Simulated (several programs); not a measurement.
CGeHF (chair-type functionalised monolayer) from semi-empirical methods to plane-wave DFT

CGeHF as a chair-type functionalised monolayer, relaxed with r2SCAN in the unnamed code, was computed with several methods. In-plane lattice: a = 3.254 Å, b = 3.254 Å, γ = 120.0°; thickness between the outer nuclei 3.38 Å. C is surrounded by 1 H at 1.10 Å and 3 Ge at 1.96 Å; Ge is surrounded by 1 F at 1.71 Å and 3 C at 1.96 Å; H is surrounded by 1 C at 1.10 Å; F is surrounded by 1 Ge at 1.71 Å. (Calculated; spin-unpolarised; the phase may be known or hypothetical.)

```xyz
4
Lattice="3.2540 0.0000 0.0000 -1.6270 2.8181 0.0000 0.0000 0.0000 30.3367" Properties=species:S:1:pos:R:3 pbc="T T F"
C     0.0000    1.8787   10.2997
Ge    1.6270    0.9394    9.7291
H     0.0000    1.8787   11.3980
F     1.6270    0.9394    8.0190
```
The sheet repeats along a and b alone.

Gaps and times are for a single point on this cell. Times are rough, from shared hosts (Arm Neoverse V1; Arm Neoverse V2). PM6 (MOPAC), PM7 (MOPAC), GFN1-xTB (tblite), GFN2-xTB (tblite) treat a cluster of cells at its zone centre, which samples few k points: where these miss a band edge, the gap comes out too large for that reason alone. Gaps from k meshes are read at a limited set of points (mesh, symmetry points, PBE's band edges), so each method's own least gap may be somewhat smaller. xTB and the PM methods were fitted mostly to molecules, and can miss a solid's gap by electronvolts. Minimal bases can be far off for gaps. Times of the plane-wave ladder aren't listed, since it ran on unlike processors and cards. GLLB-SC's gap includes the derivative discontinuity. d marks a direct gap, i an indirect one (no mark: not told apart).

```csv
method,kind,gap (eV),atoms computed,processor time
PM6 (MOPAC),semi-empirical,9.92,cluster,–
PM7 (MOPAC),semi-empirical,7.17,cluster,–
GFN1-xTB (tblite),tight binding,3.95,cluster,–
GFN2-xTB (tblite),tight binding,4.65,cluster,–
light PBE (260 eV and a coarse mesh),light plane-wave,3.10 d,4,3.6 s
PBE/single zeta (GPAW),small basis,4.19 d,4,–
LDA,semilocal,3.18 d,4,–
PBE,semilocal,3.11 d,4,–
r2SCAN,semilocal,3.72 d,4,–
GLLB-SC (GPAW),model potential,5.57,4,–
PBE+SOC,semilocal,3.09 d,4,–
LC-ωPBE,hybrid,7.48 d,4,–
PBE0,hybrid,4.58 d,4,–
HSE06,hybrid,3.95 d,4,–
r2SCAN0,hybrid,4.95 d,4,–
HSE06+SOC,hybrid,3.92 d,4,–
```

Against HSE06 (3.95 eV) and with closed or daggered gaps left aside, the nearest gap at the points sampled is that of GFN1-xTB (tblite) (0.00 eV) and the farthest that of PM6 (MOPAC) (+5.97 eV). HSE06 is only a yardstick of convenience, and nearness to it can be luck.

Only the rows marked +SOC include spin-orbit coupling.
